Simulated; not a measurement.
# NaSr2ScO6: a short molecular-dynamics run

A trajectory of NaSr2ScO6, an element-swapped structure with 10 atoms that was not relaxed first: 20 steps of 1 fs under a Langevin thermostat at 900 K.

Program: an electronic-structure code. Level of theory: DFT PBE, plane waves, PAW, scalar-relativistic, no spin polarisation. These are calculated values, not measurements.

## (1) The starting structure

The cell holds 10 atoms (NaO6ScSr2): a = 5.833 Å, b = 5.833 Å, c = 5.833 Å, α = 60.00°, β = 60.00°, γ = 60.00°.

As a file:

```cif
data_structure
_symmetry_space_group_name_H-M 'P 1'
_symmetry_Int_Tables_number 1
_cell_length_a 5.8332
_cell_length_b 5.8332
_cell_length_c 5.8332
_cell_angle_alpha 60.000
_cell_angle_beta 60.000
_cell_angle_gamma 60.000
_cell_volume 140.35
loop_
_atom_site_label
_atom_site_type_symbol
_atom_site_fract_x
_atom_site_fract_y
_atom_site_fract_z
_atom_site_occupancy
Na1 Na 0.50000 0.50000 0.50000 1
Sr1 Sr 0.25000 0.25000 0.25000 1
Sr2 Sr 0.75000 0.75000 0.75000 1
Sc1 Sc 0.00000 0.00000 0.00000 1
O1 O 0.77600 0.22400 0.22400 1
O2 O 0.22400 0.77600 0.22400 1
O3 O 0.22400 0.77600 0.77600 1
O4 O 0.77600 0.22400 0.77600 1
O5 O 0.22400 0.22400 0.77600 1
O6 O 0.77600 0.77600 0.22400 1
```

## (2) The run

File input.yaml:

```yaml
crystal:
  lattice:
    - [0.0, 4.12468, 4.12468]
    - [4.12468, 0.0, 4.12468]
    - [4.12468, 4.12468, 0.0]
  atoms:
    - { symbol: Na, position: [0.5, 0.5, 0.5] }
    - { symbol: Sr, position: [0.25, 0.25, 0.25] }
    - { symbol: Sr, position: [0.75, 0.75, 0.75] }
    - { symbol: Sc, position: [0.0, 0.0, 0.0] }
    - { symbol: O, position: [0.776, 0.224, 0.224] }
    - { symbol: O, position: [0.224, 0.776, 0.224] }
    - { symbol: O, position: [0.224, 0.776, 0.776] }
    - { symbol: O, position: [0.776, 0.224, 0.776] }
    - { symbol: O, position: [0.224, 0.224, 0.776] }
    - { symbol: O, position: [0.776, 0.776, 0.224] }
kpoints:
  mp_grid: { grid: [3, 3, 3] }
magnetization:
  spin_polarized: false
scf:
  occupations: { method: fermi_dirac, width: 0.1 }
hamiltonian:
  pseudopotentials: { kind: paw }
  xc: pbe
basis:
  ecutwfc: 420
md:
  timestep: 1.0
  n_steps: 20
  ensemble: nvt_langevin
  temperature: 900.0
  initial_velocities: maxwell_boltzmann
  seed: 111968
```

Run with:

```sh
$ dft run input.yaml --threads 2 --pin off --max-ram 2560MiB --backend cpu --events-out ev --progress --plain --runs-dir out
```

Output:

```text
Warning: md: disabling space-group detection — thermal motion breaks the input geometry's symmetry, so no spatial operation reduces the k-mesh or symmetrises the density; time reversal is kept, so that k and −k are solved as one point where they differ and the mesh holds both, and exact exchange and, on two spinor components, a DFT+U term hold to it where the run has them: on two components no moment then forms, and a state that bears one, which a typed moment (crystal.atoms[].spin; refused beside efield: under a hybrid functional) reaches, can lie lower, under hf by electronvolts; crystal.symmetry.detect: false (a key that needs symmetry detection or time reversal refuses this as the deck is read) with time_reversal: false beside it drops time reversal too
Warning: RAYON_NUM_THREADS=2 ignored (pool sized by the plan → 2); use --threads N
Engine: dft, aarch64-unknown-linux-gnu
Pseudopotentials: kind: paw
Pseudopotential: Na, paw, valence charge 9, recommended cutoff 420 eV (normal), Na.paw
Pseudopotential: Sr, paw, valence charge 10, recommended cutoff 420 eV (normal), Sr.paw
Pseudopotential: Sc, paw, valence charge 11, recommended cutoff 420 eV (normal), Sc.paw
Pseudopotential: O, paw, valence charge 6, recommended cutoff 420 eV (normal), O.paw
Functional definition: PBE
  parameter kappa = 0.804
  parameter beta = 0.06672455060314922
  exchange = pbe_x(kappa = kappa, mu = beta*pi^2/3)
  correlation = pbe_c(beta = beta)
Crystal: 10 atoms, lattice volume = 140.346 Å³
Basis set: ecut = 420 eV, 2733 PW (Γ), exchange–correlation on 80×80×80 points (8 copies of the dense FFT grid, shifted against one another)
Bands: 48, of which v1, the nominal top of the filled ones, is band 38 counted from 1 (37 counted from 0)
Symmetry: 1 space group operations
k-points: 14 of 27 (time reversal used)
Non-local potential: Na, projectors of the file, l = 0: 3, l = 1: 2, l = 2: 1
Non-local potential: Sr, projectors of the file, l = 0: 3, l = 1: 2, l = 2: 2
Non-local potential: Sc, projectors of the file, l = 0: 3, l = 1: 2, l = 2: 3, l = 3: 1
Non-local potential: O, projectors of the file, l = 0: 2, l = 1: 2, l = 2: 1
PAW form: soft (Blöchl's): semilocal exchange-correlation on the pseudo side does not see the compensation charge
PAW one-centre angular grid: Na, 110 points (default); XC on 64 Gauss nodes
PAW one-centre angular grid: Sr, 110 points (default); XC on 64 Gauss nodes
PAW one-centre angular grid: Sc, 590 points (default); XC on 64 Gauss nodes
PAW one-centre angular grid: O, 110 points (default); XC on 64 Gauss nodes
Initial density: superposition of atomic densities (neutral atoms: chi_scale 0, normalization atom), corrected by the library's trained network
Initial wavefunctions: pseudopotential atomic-orbital guess
Functional: x = pbe(κ = 0.804, μ = 0.2195149727645171), c = pbe(β = 0.06672455060314922)
SCF iter   1: F=—  HF=-14116.038458 eV  |F-HF|=—  |Δ(HF+E_count)|=         —  Δρ=1.22e-2  dr2=1.01e-1  ethr=1.77e-3  ⟨swp⟩=10.3  Hψ=3597  notcnv=0  defer=23
preconditioner: auto → Kerker (q_TF=auto, 2.463 Å⁻¹)  [metal: Δε(μ)=0.062 eV  Ē_g=15.813 eV  σ=0.100 eV  W_gap=0.15  n_scr=26 (ndim 8)  ℏωp=25.8 eV  f_vac=0.002  D(μ)=15.51/eV (n_scr^D=180)]
SCF iter   2: F=—  HF=-14116.019637 eV  |F-HF|=—  |Δ(HF+E_count)|=   1.88e-2  Δρ=2.71e-3  dr2=1.08e-2  ethr=1.33e-4  ⟨swp⟩=2.0  Hψ=878  notcnv=0  defer=29
SCF iter   3: F=—  HF=-14116.017620 eV  |F-HF|=—  |Δ(HF+E_count)|=   2.02e-3  Δρ=9.79e-4  dr2=1.82e-3  ethr=1.42e-5  ⟨swp⟩=2.0  Hψ=700  notcnv=0  defer=29
SCF iter   4: F=—  HF=-14116.017266 eV  |F-HF|=—  |Δ(HF+E_count)|=   3.54e-4  Δρ=3.27e-4  dr2=2.25e-4  ethr=2.39e-6  ⟨swp⟩=2.2  Hψ=905  notcnv=0  defer=29
SCF iter   5: F=—  HF=-14116.017227 eV  |F-HF|=—  |Δ(HF+E_count)|=   3.91e-5  Δρ=1.62e-4  dr2=7.56e-5  ethr=2.96e-7  ⟨swp⟩=2.4  Hψ=1013  notcnv=0  defer=29
SCF iter   6: F=—  HF=-14116.017009 eV  |F-HF|=—  |Δ(HF+E_count)|=   2.18e-4  Δρ=6.48e-5  dr2=9.53e-6  ethr=9.95e-8  ⟨swp⟩=2.0  Hψ=857  notcnv=0  defer=29
SCF iter   7: F=—  HF=-14116.017007 eV  |F-HF|=—  |Δ(HF+E_count)|=   1.87e-6  Δρ=2.04e-5  dr2=6.65e-7  ethr=1.25e-8  ⟨swp⟩=2.1  Hψ=1127  notcnv=0  defer=33
SCF iter   8: F=—  HF=-14116.017007 eV  |F-HF|=—  |Δ(HF+E_count)|=   8.00e-8  Δρ=6.55e-6  dr2=1.32e-7  ethr=8.75e-10  ⟨swp⟩=2.0  Hψ=1135  notcnv=0  defer=33
SCF iter   9: F=—  HF=-14116.017007 eV  |F-HF|=—  |Δ(HF+E_count)|=   1.51e-9  Δρ=2.75e-6  dr2=1.99e-8  ethr=1.74e-10  ⟨swp⟩=2.0  Hψ=1037  notcnv=0  defer=33
SCF iter  10: F=-14116.017007 eV  HF=-14116.017007 eV  |F-HF|=4.04e-10  |Δ(HF+E_count)|=  9.93e-10  Δρ=9.93e-7  dr2=9.54e-10  ethr=1.32e-11  ⟨swp⟩=5.0  Hψ=2278  notcnv=0
SCF 1 converged in 10 iterations: F = -14116.017007 eV  dr2 = 9.54e-10
md step     0: t =     0.00 fs  T =   810.0 K  F+E_penalty+E_count = -14116.01700730 eV  E_kin = 1.047006 eV  (10 SCF iters)
[... 13 lines left out ...]
md step     1: t =     1.00 fs  T =   890.6 K  F+E_penalty+E_count = -14116.01984723 eV  E_kin = 1.151139 eV  (8 SCF iters)
[... 11 lines left out ...]
md step     2: t =     2.00 fs  T =   976.7 K  F+E_penalty+E_count = -14116.09492365 eV  E_kin = 1.262469 eV  (8 SCF iters)
[... 1 line left out ...]
md step     3: t =     3.00 fs  T =  1111.5 K  F+E_penalty+E_count = -14116.23002265 eV  E_kin = 1.436705 eV  (9 SCF iters)
md step     4: t =     4.00 fs  T =  1253.2 K  F+E_penalty+E_count = -14116.40961892 eV  E_kin = 1.619910 eV  (9 SCF iters)
md step     5: t =     5.00 fs  T =  1375.6 K  F+E_penalty+E_count = -14116.62224374 eV  E_kin = 1.778059 eV  (6 SCF iters)
md step     6: t =     6.00 fs  T =  1629.5 K  F+E_penalty+E_count = -14116.86062608 eV  E_kin = 2.106311 eV  (6 SCF iters)
md step     7: t =     7.00 fs  T =  1720.0 K  F+E_penalty+E_count = -14117.10804081 eV  E_kin = 2.223314 eV  (6 SCF iters)
md step     8: t =     8.00 fs  T =  1780.4 K  F+E_penalty+E_count = -14117.34020120 eV  E_kin = 2.301302 eV  (6 SCF iters)
md step     9: t =     9.00 fs  T =  1961.6 K  F+E_penalty+E_count = -14117.54658080 eV  E_kin = 2.535590 eV  (6 SCF iters)
md step    10: t =    10.00 fs  T =  2089.4 K  F+E_penalty+E_count = -14117.72230920 eV  E_kin = 2.700721 eV  (8 SCF iters)
md step    11: t =    11.00 fs  T =  2046.7 K  F+E_penalty+E_count = -14117.85317189 eV  E_kin = 2.645607 eV  (7 SCF iters)
md step    12: t =    12.00 fs  T =  2095.3 K  F+E_penalty+E_count = -14117.93398909 eV  E_kin = 2.708337 eV  (6 SCF iters)
md step    13: t =    13.00 fs  T =  2163.5 K  F+E_penalty+E_count = -14117.96104293 eV  E_kin = 2.796584 eV  (6 SCF iters)
md step    14: t =    14.00 fs  T =  2044.6 K  F+E_penalty+E_count = -14117.93390071 eV  E_kin = 2.642859 eV  (6 SCF iters)
md step    15: t =    15.00 fs  T =  1945.8 K  F+E_penalty+E_count = -14117.86033792 eV  E_kin = 2.515180 eV  (6 SCF iters)
md step    16: t =    16.00 fs  T =  1898.5 K  F+E_penalty+E_count = -14117.74368861 eV  E_kin = 2.453980 eV  (6 SCF iters)
md step    17: t =    17.00 fs  T =  1744.6 K  F+E_penalty+E_count = -14117.59332187 eV  E_kin = 2.255062 eV  (6 SCF iters)
md step    18: t =    18.00 fs  T =  1485.0 K  F+E_penalty+E_count = -14117.42420640 eV  E_kin = 1.919549 eV  (6 SCF iters)
md step    19: t =    19.00 fs  T =  1345.6 K  F+E_penalty+E_count = -14117.24703840 eV  E_kin = 1.739314 eV  (6 SCF iters)
[... 11 lines left out ...]
md step    20: t =    20.00 fs  T =  1194.9 K  F+E_penalty+E_count = -14117.07321245 eV  E_kin = 1.544571 eV  (8 SCF iters)
SCF converged after 8 iterations
Free energy (F): -14117.073212 eV
Harris-Foulkes:  -14117.073212 eV  (|F-HF|=1.71e-9)
Internal energy: -14116.639022 eV  (E = F + TS)
E sigma→0 (E₀):  -14116.856117 eV
Entropy (-TS):   -0.434190 eV (-43.419 meV/atom)
Fermi energy:    6.081533 eV
--- Per-component energies (eV) ---
  E_band       = -524.501902
  E_kinetic    = 1910.753211
  E_local      = -5235.435699  (includes V_loc(G=0)·N_el)
  E_nonlocal   = 890.194913
  E_hartree    = 1709.377352
  E_xc         = -931.636834
  E_vxc        = -1066.484373  (∫ρ·V_xc dr)
  E_paw        = -7550.058478  (= ΣΔE_a)
  E_vpaw       = -442.298335  (= ΣTr[D̂ρ^β])
  E_aug_tail   = 0.014034  (compensation charges beyond the density's cutoff)
  E_ewald      = -4909.847521
  E_smearing   = -0.434190  (= −TS)
  E_closure    = 0.000000  (closes the sum)
  Σ components = -14117.073212   (vs F -14117.073212, Δ=0.00e0)
--- Forces (eV/Å), atoms counted from 1 ---
  atom   1  Na     1.68818782     1.14968740     0.03220242
  atom   2  Sr     0.15285907     0.15131756     0.34219107
  atom   3  Sr    -0.39804628     0.25970225    -0.39345458
  atom   4  Sc    -0.01722632    -1.00668574    -0.36119119
  atom   5  O     -3.11550392     0.71776137    -0.26723323
  atom   6  O      0.17148588    -3.50920889     0.11061036
  atom   7  O      1.85147476    -0.23409190     0.16647789
  atom   8  O     -0.25275968     1.94221041    -0.19830689
  atom   9  O     -0.08086307     0.50468801    -1.72236963
  atom  10  O      0.00037691     0.02463411     2.29109166
  max |Σ_I F_I| component: 1.79e-5 eV/Å
--- MD trajectory: 20 steps, t = 0.0 → 20.0 fs ---
  final state: T = 1194.9 K   F+E_penalty+E_count = -14117.07321245 eV   E_kin = 1.544571 eV
```

Wall time 2.3 min (2 threads of Arm Neoverse N1, shared host); peak memory 0.48 GiB.

## (3) Frames and traces

The trajectory, step by step (energies from step 0); msd is the mean square displacement from the start, the centre of mass held:

| time (fs) | T (K) | potential energy change (meV/atom) | msd O (Å²) | msd Na (Å²) | msd Sc (Å²) | msd Sr (Å²) |
| --- | --- | --- | --- | --- | --- | --- |
| 0.0 | 810 | 0.0 | 0.000 | 0.000 | 0.000 | 0.000 |
| 1.0 | 891 | -0.3 | 0.000 | 0.000 | 0.000 | 0.000 |
| 2.0 | 977 | -7.8 | 0.001 | 0.000 | 0.000 | 0.000 |
| 3.0 | 1111 | -21.3 | 0.001 | 0.001 | 0.001 | 0.000 |
| 4.0 | 1253 | -39.3 | 0.003 | 0.001 | 0.001 | 0.000 |
| 5.0 | 1376 | -60.5 | 0.004 | 0.002 | 0.002 | 0.001 |
| 6.0 | 1630 | -84.4 | 0.006 | 0.003 | 0.003 | 0.001 |
| 7.0 | 1720 | -109.1 | 0.009 | 0.004 | 0.004 | 0.001 |
| 8.0 | 1780 | -132.3 | 0.013 | 0.005 | 0.005 | 0.002 |
| 9.0 | 1962 | -153.0 | 0.018 | 0.006 | 0.006 | 0.002 |
| 10.0 | 2089 | -170.5 | 0.023 | 0.007 | 0.007 | 0.002 |
| 11.0 | 2047 | -183.6 | 0.030 | 0.008 | 0.008 | 0.003 |
| 12.0 | 2095 | -191.7 | 0.038 | 0.009 | 0.009 | 0.003 |
| 13.0 | 2164 | -194.4 | 0.047 | 0.011 | 0.010 | 0.003 |
| 14.0 | 2045 | -191.7 | 0.056 | 0.012 | 0.011 | 0.004 |
| 15.0 | 1946 | -184.3 | 0.066 | 0.014 | 0.012 | 0.004 |
| 16.0 | 1898 | -172.7 | 0.077 | 0.015 | 0.013 | 0.005 |
| 17.0 | 1745 | -157.6 | 0.089 | 0.017 | 0.013 | 0.005 |
| 18.0 | 1485 | -140.7 | 0.100 | 0.018 | 0.014 | 0.006 |
| 19.0 | 1346 | -123.0 | 0.112 | 0.019 | 0.014 | 0.006 |
| 20.0 | 1195 | -105.6 | 0.123 | 0.019 | 0.015 | 0.007 |

time (fs), T (K) and a bar:
```
      0.0        810 
      1.0        891 ##
      2.0        977 ####
      3.0       1111 #######
      4.0       1253 ##########
      5.0       1376 #############
      6.0       1630 ##################
      7.0       1720 ####################
      8.0       1780 ######################
      9.0       1962 ##########################
     10.0       2089 ############################
     11.0       2047 ###########################
     12.0       2095 ############################
     13.0       2164 ##############################
     14.0       2045 ###########################
     15.0       1946 #########################
     16.0       1898 ########################
     17.0       1745 #####################
     18.0       1485 ###############
     19.0       1346 ############
     20.0       1195 #########
```

## (4) Snapshots as a file

Extended XYZ, with forces in eV/Å:

```xyz
10
Lattice="0.000 4.125 4.125 4.125 0.000 4.125 4.125 4.125 0.000" Properties=species:S:1:pos:R:3:forces:R:3 pbc="T T T" time_fs=2.0 T=977 dE=-0.0779
Na    4.109    4.122    4.125    0.080   -0.003   -0.007
Sr    2.065    2.054    2.055    0.018   -0.008    0.048
Sr    6.191    6.190    6.190   -0.041    0.051   -0.043
Sc    0.000    0.015    0.006   -0.084   -0.567   -0.258
O     1.858    4.131    4.129    4.364    0.044   -0.064
O     4.098    1.847    4.115   -0.027    4.966   -0.006
O     6.385    4.132    4.129   -4.287   -0.072    0.051
O     4.136    6.399    4.142   -0.026   -4.303   -0.011
O     4.155    4.111    1.843    0.024   -0.020    4.898
O     4.103    4.116    6.405   -0.022   -0.088   -4.609
10
Lattice="0.000 4.125 4.125 4.125 0.000 4.125 4.125 4.125 0.000" Properties=species:S:1:pos:R:3:forces:R:3 pbc="T T T" time_fs=5.0 T=1376 dE=-0.6052
Na    4.082    4.120    4.122    0.239   -0.020    0.000
Sr    2.070    2.041    2.044    0.053   -0.003    0.124
Sr    6.197    6.192    6.197   -0.118    0.123   -0.119
Sc   -0.001    0.041    0.014   -0.269   -1.380   -0.605
O     1.883    4.140    4.132    3.452    0.122   -0.147
O     4.055    1.868    4.098   -0.069    4.660    0.000
O     6.345    4.143    4.142   -3.214   -0.171    0.113
O     4.154    6.373    4.170   -0.082   -3.093   -0.051
O     4.200    4.083    1.854    0.063   -0.041    4.537
O     4.076    4.108    6.391   -0.055   -0.198   -3.851
10
Lattice="0.000 4.125 4.125 4.125 0.000 4.125 4.125 4.125 0.000" Properties=species:S:1:pos:R:3:forces:R:3 pbc="T T T" time_fs=8.0 T=1780 dE=-1.3232
Na    4.058    4.115    4.121    0.416   -0.002   -0.018
Sr    2.075    2.029    2.031    0.090    0.026    0.192
Sr    6.203    6.193    6.209   -0.193    0.180   -0.199
Sc    0.000    0.066    0.021   -0.470   -1.731   -0.797
O     1.918    4.147    4.137    2.177    0.220   -0.194
O     4.015    1.914    4.080   -0.070    3.429    0.021
O     6.288    4.145    4.168   -1.796   -0.225    0.142
O     4.173    6.329    4.201   -0.143   -1.669   -0.094
O     4.238    4.060    1.885    0.065    0.008    3.479
O     4.053    4.096    6.355   -0.077   -0.237   -2.532
10
Lattice="0.000 4.125 4.125 4.125 0.000 4.125 4.125 4.125 0.000" Properties=species:S:1:pos:R:3:forces:R:3 pbc="T T T" time_fs=10.0 T=2089 dE=-1.7053
Na    4.043    4.110    4.119    0.568    0.054   -0.012
Sr    2.078    2.020    2.025    0.112    0.044    0.235
Sr    6.207    6.194    6.215   -0.240    0.221   -0.245
Sc   -0.002    0.079    0.023   -0.447   -1.691   -0.687
O     1.946    4.153    4.139    1.206    0.301   -0.216
O     3.986    1.954    4.064   -0.039    2.262    0.051
O     6.251    4.143    4.185   -0.956   -0.238    0.160
O     4.187    6.297    4.220   -0.174   -0.820   -0.119
O     4.268    4.044    1.918    0.042    0.090    2.431
O     4.038    4.088    6.325   -0.070   -0.224   -1.598
10
Lattice="0.000 4.125 4.125 4.125 0.000 4.125 4.125 4.125 0.000" Properties=species:S:1:pos:R:3:forces:R:3 pbc="T T T" time_fs=12.0 T=2095 dE=-1.9170
Na    4.031    4.104    4.117    0.757    0.174   -0.008
Sr    2.081    2.011    2.021    0.132    0.061    0.273
Sr    6.211    6.195    6.220   -0.275    0.255   -0.283
Sc   -0.002    0.090    0.027   -0.381   -1.533   -0.587
O     1.976    4.160    4.142    0.214    0.390   -0.232
O     3.953    2.000    4.051    0.013    0.949    0.084
O     6.218    4.138    4.200   -0.219   -0.239    0.172
O     4.201    6.262    4.239   -0.195   -0.063   -0.139
O     4.297    4.032    1.957    0.003    0.192    1.355
O     4.025    4.074    6.290   -0.048   -0.185   -0.633
10
Lattice="0.000 4.125 4.125 4.125 0.000 4.125 4.125 4.125 0.000" Properties=species:S:1:pos:R:3:forces:R:3 pbc="T T T" time_fs=15.0 T=1946 dE=-1.8433
Na    4.014    4.096    4.116    1.149    0.450   -0.049
Sr    2.082    1.998    2.019    0.156    0.099    0.308
Sr    6.221    6.199    6.223   -0.327    0.268   -0.327
Sc   -0.005    0.099    0.033   -0.215   -1.257   -0.532
O     2.025    4.172    4.141   -1.302    0.517   -0.248
O     3.908    2.070    4.038    0.103   -0.994    0.122
O     6.171    4.130    4.230    0.713   -0.231    0.163
O     4.226    6.206    4.270   -0.213    0.915   -0.175
O     4.335    4.015    2.013   -0.043    0.341   -0.007
O     4.008    4.051    6.233   -0.022   -0.107    0.746
10
Lattice="0.000 4.125 4.125 4.125 0.000 4.125 4.125 4.125 0.000" Properties=species:S:1:pos:R:3:forces:R:3 pbc="T T T" time_fs=18.0 T=1485 dE=-1.4072
Na    4.001    4.088    4.109    1.550    0.877   -0.034
Sr    2.084    1.984    2.017    0.157    0.139    0.336
Sr    6.230    6.203    6.226   -0.372    0.265   -0.373
Sc   -0.011    0.104    0.039   -0.091   -1.064   -0.424
O     2.064    4.180    4.137   -2.564    0.649   -0.259
O     3.863    2.134    4.032    0.165   -2.666    0.122
O     6.127    4.122    4.268    1.481   -0.229    0.155
O     4.253    6.160    4.297   -0.241    1.596   -0.196
O     4.375    4.006    2.064   -0.073    0.457   -1.109
O     3.991    4.024    6.184   -0.011   -0.023    1.782
10
Lattice="0.000 4.125 4.125 4.125 0.000 4.125 4.125 4.125 0.000" Properties=species:S:1:pos:R:3:forces:R:3 pbc="T T T" time_fs=20.0 T=1195 dE=-1.0562
Na    3.998    4.083    4.100    1.688    1.150    0.032
Sr    2.084    1.975    2.017    0.153    0.151    0.342
Sr    6.237    6.204    6.229   -0.398    0.260   -0.393
Sc   -0.016    0.104    0.042   -0.017   -1.007   -0.361
O     2.081    4.188    4.131   -3.116    0.718   -0.267
O     3.834    2.166    4.027    0.171   -3.509    0.111
O     6.105    4.114    4.288    1.851   -0.234    0.166
O     4.269    6.132    4.309   -0.253    1.942   -0.198
O     4.400    4.003    2.093   -0.081    0.505   -1.722
O     3.976    4.005    6.154    0.000    0.025    2.291
```

## (5) What came out

```
                             quantity                                     value
                               length                          20 steps of 1 fs
     temperature, first and last step                            810 and 1195 K
             temperature, second half          mean 1823 K, from 1195 to 2164 K
        potential energy, second half              -165 meV/atom from the start
mean square displacement, second half  O 0.069, Na 0.013, Sc 0.012, Sr 0.004 Å²
```

What this shows: Against a set 900 K the second half averages 1823 K, going from 2089 to 1195 K over that half; the potential energy of that half lies 165 meV/atom under the start, and the run is not yet in equilibrium. A run of 20 fs with 10 atoms shows the motion but fixes no equilibrium value.
